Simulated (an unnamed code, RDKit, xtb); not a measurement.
**Solving CH4F2NSi, step by step**

Only the formula CH4F2NSi is given (odd number of electrons). Aim: find the structure of lowest free energy at 298.15 K, then its properties.

The funnel: GFN2-xTB relaxations, single points with a density functional, relaxations at B3LYP/6-31G*, harmonic vibrations, and a last energy at a higher level. All values are calculated.

5 further runs of the same task are left out: 5 set aside as unsound or not needed.

**1. Candidates**

A program enumerates the bonding patterns with one Lewis structure each (two rings at most, one unusual centre or charged pair), with their diastereomers. O–O, O–halogen and N–halogen bonds and N–N–N chains are not drawn. That gives 34 candidates.

c065 [CH]=[Si-]([NH3+])(F)F; c071 [NH3+][SiH-][C](F)F; c084 F[C](F)[NH2+][SiH2-]; c108 NC[Si](F)F; c132 [NH][Si@H](F)CF; c203 NC(F)(F)[SiH2]; c226 [NH]C(F)(F)[SiH3]; c292 [CH2][Si](N)(F)F; c322 [NH]C[SiH](F)F; c339 N[C](F)[SiH2]F; c424 N[CH][SiH](F)F; c452 N[SiH2][C](F)F; c456 C[Si]([NH])(F)F; c460 [CH2][NH2+][Si-](F)F; c495 [NH3+][C-](F)[SiH]F; c512 F[CH][NH2+][SiH-]F; c589 CN[Si](F)F; c593 FC(F)N[SiH2]; c596 N[C@H](F)[SiH]F; c628 F[C](F)N[SiH3]; c640 [NH3+][CH-][Si](F)F; c653 F[CH]N[SiH2]F; c684 [NH3+][Si-](F)[CH]F; c711 FC(F)[N][SiH3]; c729 [CH2]N[SiH](F)F; c755 FCN[SiH]F; c777 [NH3+][Si@H-](F)=[C]F; c834 FC[N][SiH2]F; c912 N[Si](F)CF; c914 N[SiH]C(F)F; c924 [NH][C@H](F)[SiH2]F; c925 N[Si@H](F)[CH]F; c945 C[N][SiH](F)F; c949 [NH][SiH2]C(F)F.

Candidates are built by distance geometry, with a force field where one applies, in up to four conformers (letters a to d). 7 starts with atoms placed at random are added, to find patterns that the rules miss.

Q: Predict the outcome of this search (final energies at CCSD(T)/def2-SVP + MP2/def2-TZVPP - MP2/def2-SVP).

| quantity | value |
| --- | --- |
| lowest structure found | [CH2][Si](N)(F)F, doublet, C1 |
| next finalist | C[Si]([NH])(F)F, doublet, 11.6 kcal/mol higher in G |
| share at equilibrium, among the finalists | 100.0 % |
| harmonic wavenumbers, lowest and highest (B3LYP/6-31G*) | 136 and 3665 cm⁻¹ |
| rotational constants, same geometry | 0.1296, 0.1265, 0.1159 cm⁻¹ |
| dipole moment (PBE0/def2-TZVPD) | 2.56 D |
| HOMO energy (highest over α and β) (PBE0/def2-TZVPD) | -7.73 eV |
| LUMO energy (lowest over α and β) (PBE0/def2-TZVPD) | -2.87 eV |
| vertical ionisation energy (to the singlet cation) | 10.23 eV |
| vertical electron affinity | 0.98 eV |
| vertical quartet less doublet | +6.51 eV |

The search ends on `[CH2][Si](N)(F)F`. Among the finalists first place is clear (11.6 kcal/mol); structures outside the list aren't covered. r2SCAN-D4/def2-SVP, B3LYP/6-31G*, HF/def2-SVP and MP2/def2-SVP already put its bonding pattern lowest among the structures in one piece; GFN2-xTB favours the doublet [CH2]N[SiH](F)F; HF/STO-3G favours the doublet C[Si]([NH])(F)F. Lowest found is not proven lowest: the search is finite, and each finalist counts with one conformer. Patterns outside the rules of the enumeration were met only by chance.

One program was a development build of the unnamed code.
